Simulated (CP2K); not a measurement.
# CH5BClN (SMILES CNBCl): revPBE-D3(BJ)/TZV2P-MOLOPT-PBE-GTH (core potential)

What is the energy change on altering one bond length of CH5BClN at revPBE-D3(BJ)/TZV2P-MOLOPT-PBE-GTH (core potential)? 

Program for the calculation: CP2K 2026.2.

### 1 Starting point

CH5BClN has 9 atoms, charge 0, and is taken as a singlet. As SMILES, `CNBCl`. The coordinates come from a PBE0-D4/def2-TZVP relaxation. This is one conformer, not always the lowest.

Bond lengths: C1–N2 1.445 Å, N2–B3 1.381 Å, B3–Cl4 1.771 Å, C1–H5 1.094 Å, C1–H6 1.094 Å, C1–H7 1.090 Å, N2–H8 1.009 Å, B3–H9 1.192 Å. Some angles: C1–N2–B3 126.0°, N2–B3–Cl4 119.6°, C1–N2–H8 115.0°, B3–N2–H8 119.0°, N2–C1–H5 111.4°, N2–C1–H6 111.4°, N2–C1–H7 109.2°, N2–B3–H9 121.5°, Cl4–B3–H9 118.9°, H5–C1–H6 108.3°.

### 2 The energy at revPBE-D3(BJ)/TZV2P-MOLOPT-PBE-GTH (core potential)

job.inp reads:

```
&GLOBAL
   PROJECT_NAME job
   RUN_TYPE ENERGY
   PRINT_LEVEL MEDIUM
&END GLOBAL

&FORCE_EVAL
   METHOD QS
   &DFT
      BASIS_SET_FILE_NAME BASIS_MOLOPT_UZH
      POTENTIAL_FILE_NAME POTENTIAL_UZH
      &QS
         METHOD GPW
         EPS_DEFAULT 1.0E-10
      &END QS
      &MGRID
         CUTOFF 400
         REL_CUTOFF 50
         NGRIDS 4
      &END MGRID
      &POISSON
         PERIODIC NONE
         POISSON_SOLVER MULTIPOLE
      &END POISSON
      &SCF
         SCF_GUESS ATOMIC
         EPS_SCF 1.0E-06
         MAX_SCF 80
         ADDED_MOS 10
         &DIAGONALIZATION
            ALGORITHM STANDARD
         &END DIAGONALIZATION
         &MIXING
            METHOD BROYDEN_MIXING
            ALPHA 0.3
            NBUFFER 8
         &END MIXING
      &END SCF
      &XC
         &XC_FUNCTIONAL
            &PBE
               PARAMETRIZATION REVPBE
            &END PBE
         &END XC_FUNCTIONAL
         &VDW_POTENTIAL
            POTENTIAL_TYPE PAIR_POTENTIAL
            &PAIR_POTENTIAL
               TYPE DFTD3(BJ)
               PARAMETER_FILE_NAME dftd3.dat
               REFERENCE_FUNCTIONAL revPBE
               R_CUTOFF 15
            &END PAIR_POTENTIAL
         &END VDW_POTENTIAL
      &END XC
      &PRINT
         &MOMENTS
            PERIODIC F
            REFERENCE COM
            MAX_MOMENT 1
         &END MOMENTS
         &MO ON
            ENERGIES T
            OCCUPATION_NUMBERS T
            NDIGITS 6
            &EACH
               QS_SCF 0
            &END EACH
            ADD_LAST NUMERIC
         &END MO
         &HIRSHFELD OFF
         &END HIRSHFELD
      &END PRINT
   &END DFT
   &SUBSYS
      &CELL
         ABC 9.8 9.7 10.9
         PERIODIC NONE
      &END CELL
      &COORD
         C      0.510100     0.482100    -0.973400
         N     -0.407900    -0.226000    -0.111700
         B     -0.261100    -0.415200     1.248200
         Cl    -1.495300    -1.314500     2.144800
         H      0.907000    -0.170400    -1.756500
         H      0.027900     1.338900    -1.452800
         H      1.346700     0.849900    -0.380000
         H     -1.220500    -0.605500    -0.573900
         H      0.681600     0.014200     1.838200
      &END COORD
      &TOPOLOGY
         &CENTER_COORDINATES
         &END CENTER_COORDINATES
      &END TOPOLOGY
      &KIND C
         BASIS_SET TZV2P-MOLOPT-PBE-GTH-q4
         POTENTIAL GTH-PBE-q4
      &END KIND
      &KIND N
         BASIS_SET TZV2P-MOLOPT-PBE-GTH-q5
         POTENTIAL GTH-PBE-q5
      &END KIND
      &KIND B
         BASIS_SET TZV2P-MOLOPT-PBE-GTH-q3
         POTENTIAL GTH-PBE-q3
      &END KIND
      &KIND Cl
         BASIS_SET TZV2P-MOLOPT-PBE-GTH-q7
         POTENTIAL GTH-PBE-q7
      &END KIND
      &KIND H
         BASIS_SET TZV2P-MOLOPT-PBE-GTH-q1
         POTENTIAL GTH-PBE-q1
      &END KIND
   &END SUBSYS
&END FORCE_EVAL
```

Run with:

```console
$ OMP_NUM_THREADS=1 cp2k.psmp -i job.inp > job.out 2>&1
```

Output:

```text
CP2K| version string:                                       CP2K version 2026.2
[...]
 GLOBAL| Method name                                                        CP2K
[...]
 GLOBAL| Run type                                                         ENERGY
[...]
 DFT| Spin restricted Kohn-Sham (RKS) calculation                            RKS
 DFT| Multiplicity                                                             1
[...]
 DFT| Charge                                                                   0
[...]
 FUNCTIONAL| PBE:
[...]
 QS| Method:                                                                 GPW
[...]
 QS| Density cutoff [a.u.]:                                                200.0
[...]
 QS| Relative density cutoff [a.u.]:                                        25.0
[...]
                             - Atoms:                                          9
[...]
                             - Spherical basis functions:                    186
[...]
 Number of electrons:                                                         24
[...]
     1 NoMix/Diag. 0.30E+00    1.1     1.13732255       -36.1475073974 -3.61E+01
[...]
    24 Broy./Diag. 0.30E+00    1.5     0.00000052       -36.5571131968 -1.16E-06
  *** SCF run converged in    24 steps ***
[...]
  Overlap energy of the core charge distribution:               0.00000423755251
  Self energy of the core charge distribution:                -84.96682273670559
  Core Hamiltonian energy:                                     23.94046713278028
  Hartree energy:                                              34.64545067097404
  Exchange-correlation energy:                                -10.16099957905546
  Dispersion energy:                                           -0.01521292236825
  Total energy:                                               -36.55711319682247
[...]
                     Mulliken Population Analysis
 #  Atom  Element  Kind  Atomic population                           Net charge
       1     C        1          3.659401                              0.340599
       2     N        2          5.317366                             -0.317366
       3     B        3          2.413812                              0.586188
       4     Cl       4          7.390623                             -0.390623
       5     H        5          1.019759                             -0.019759
       6     H        5          1.019389                             -0.019389
       7     H        5          1.069961                             -0.069961
       8     H        5          1.074162                             -0.074162
       9     H        5          1.035526                             -0.035526
 # Total charge                             24.000000                  0.000000
[...]
  Dipole moment [Debye]
    X=  0.6639848E+00 Y=  0.9294345E+00 Z= -0.2671192E+01  Total=      2.9051666
 ENERGY| Total FORCE_EVAL ( QS ) energy [hartree]            -36.557113196822471
[...]
```

Run time: 34 s. Hardware: 1 thread of Intel Xeon 6975P-C (Granite Rapids), shared host; peak memory 1.5 GiB.

### 3 The distorted shape at the same level

calc.inp reads:

```
&GLOBAL
 PROJECT_NAME calc
 RUN_TYPE ENERGY
 PRINT_LEVEL MEDIUM
&END
&FORCE_EVAL
 METHOD QUICKSTEP
 &DFT
  BASIS_SET_FILE_NAME BASIS_MOLOPT_UZH
  POTENTIAL_FILE_NAME POTENTIAL_UZH
  CHARGE 0
  MULTIPLICITY 1
  ! Quickstep
  &QS
   METHOD GPW
   EPS_DEFAULT 1.0E-10
  &END
  &MGRID
   CUTOFF 400
   REL_CUTOFF 50
   NGRIDS 4
  &END
  &POISSON
   PERIODIC NONE
   POISSON_SOLVER MULTIPOLE
  &END
  &SCF
   SCF_GUESS ATOMIC
   EPS_SCF 1.0E-06
   MAX_SCF 150
   ADDED_MOS 10
   &DIAGONALIZATION
    ALGORITHM STANDARD
   &END
   &MIXING
    METHOD BROYDEN_MIXING
    ALPHA 0.3
    NBUFFER 8
   &END
  &END
  &XC
   &XC_FUNCTIONAL
    &PBE
     PARAMETRIZATION REVPBE
    &END
   &END
   &VDW_POTENTIAL
    POTENTIAL_TYPE PAIR_POTENTIAL
    &PAIR_POTENTIAL
     TYPE DFTD3(BJ)
     PARAMETER_FILE_NAME dftd3.dat
     REFERENCE_FUNCTIONAL revPBE
     R_CUTOFF 15
    &END
   &END
  &END
  ! extra output
  &PRINT
   &MOMENTS
    PERIODIC F
    REFERENCE COM
    MAX_MOMENT 1
   &END
   &MO ON
    ENERGIES T
    OCCUPATION_NUMBERS T
    NDIGITS 6
    &EACH
     QS_SCF 0
    &END
    ADD_LAST NUMERIC
   &END
   &HIRSHFELD OFF
   &END
  &END
 &END
 &SUBSYS
  ! vacuum box
  &CELL
   ABC [angstrom] 9.8 9.7 11.1
   PERIODIC NONE
  &END
  &COORD
   C      0.488085     0.510473    -1.177338
   N     -0.429915    -0.197627    -0.315638
   B     -0.261100    -0.415200     1.248200
   Cl    -1.495300    -1.314500     2.144800
   H      0.884985    -0.142027    -1.960438
   H      0.005885     1.367273    -1.656738
   H      1.324685     0.878273    -0.583938
   H     -1.242515    -0.577127    -0.777838
   H      0.681600     0.014200     1.838200
  &END
  &TOPOLOGY
   &CENTER_COORDINATES
   &END
  &END
  &KIND C
   BASIS_SET TZV2P-MOLOPT-PBE-GTH-q4
   POTENTIAL GTH-PBE-q4
  &END
  &KIND N
   BASIS_SET TZV2P-MOLOPT-PBE-GTH-q5
   POTENTIAL GTH-PBE-q5
  &END
  &KIND B
   BASIS_SET TZV2P-MOLOPT-PBE-GTH-q3
   POTENTIAL GTH-PBE-q3
  &END
  &KIND Cl
   BASIS_SET TZV2P-MOLOPT-PBE-GTH-q7
   POTENTIAL GTH-PBE-q7
  &END
  &KIND H
   BASIS_SET TZV2P-MOLOPT-PBE-GTH-q1
   POTENTIAL GTH-PBE-q1
  &END
 &END
&END
```

Run with:

```console
$ OMP_NUM_THREADS=1 cp2k.psmp calc.inp > calc.out
```

Output, shortened:

```text
CP2K| version string:                                       CP2K version 2026.2
[...]
 GLOBAL| Method name                                                        CP2K
[...]
 GLOBAL| Run type                                                         ENERGY
[...]
 DFT| Spin restricted Kohn-Sham (RKS) calculation                            RKS
 DFT| Multiplicity                                                             1
[...]
 DFT| Charge                                                                   0
[...]
 FUNCTIONAL| PBE:
[...]
 QS| Method:                                                                 GPW
[...]
 QS| Density cutoff [a.u.]:                                                200.0
[...]
 QS| Relative density cutoff [a.u.]:                                        25.0
[...]
                             - Atoms:                                          9
[...]
                             - Spherical basis functions:                    186
[...]
 Number of electrons:                                                         24
[...]
     1 NoMix/Diag. 0.30E+00    1.1     1.11143704       -36.0950929229 -3.61E+01
[...]
    23 Broy./Diag. 0.30E+00    1.3     0.00000060       -36.5364978951  7.95E-07
  *** SCF run converged in    23 steps ***
[...]
  Overlap energy of the core charge distribution:               0.00000278086132
  Self energy of the core charge distribution:                -84.96682273670559
  Core Hamiltonian energy:                                     23.65377553498561
  Hartree energy:                                              34.86881919513032
  Exchange-correlation energy:                                -10.07772703316434
  Dispersion energy:                                           -0.01454563623917
  Total energy:                                               -36.53649789513184
[...]
                     Mulliken Population Analysis
 #  Atom  Element  Kind  Atomic population                           Net charge
       1     C        1          3.636858                              0.363142
       2     N        2          5.363935                             -0.363935
       3     B        3          2.462263                              0.537737
[...]
  Dipole moment [Debye]
    X=  0.5084184E+00 Y=  0.6988935E+00 Z= -0.1983614E+01  Total=      2.1637159
 ENERGY| Total FORCE_EVAL ( QS ) energy [hartree]            -36.536497895131845
[...]
```

Wall time 32 s (1 thread of Intel Xeon 6975P-C (Granite Rapids), shared host); peak memory 1.5 GiB.

### 4 Results

At revPBE-D3(BJ)/TZV2P-MOLOPT-PBE-GTH (core potential):

| quantity | value |
| --- | --- |
| first shape: total energy | -36.55711 Eh |
| first shape: dipole moment | 2.91 D |
| first shape: HOMO energy | -6.41 eV |
| first shape: LUMO energy | -0.63 eV |
| first shape: HOMO–LUMO gap | 5.78 eV |
| first shape: dispersion energy | -39.94 kJ/mol |
| distorted shape: total energy | -36.53650 Eh |
| distorted shape: dipole moment | 2.16 D |
| distorted shape: HOMO energy | -5.87 eV |
| distorted shape: LUMO energy | -1.35 eV |
| distorted shape: HOMO–LUMO gap | 4.53 eV |
| distorted shape: dispersion energy | -38.19 kJ/mol |
| energy change with the N2–B3 bond stretched from 1.381 to 1.588 Å | 0.561 eV |

**Reading.** With the N2–B3 bond stretched from 1.381 to 1.588 Å the energy rises by 0.56 eV (12.9 kcal/mol). The first shape isn't relaxed at this level, so the change isn't measured from a minimum.
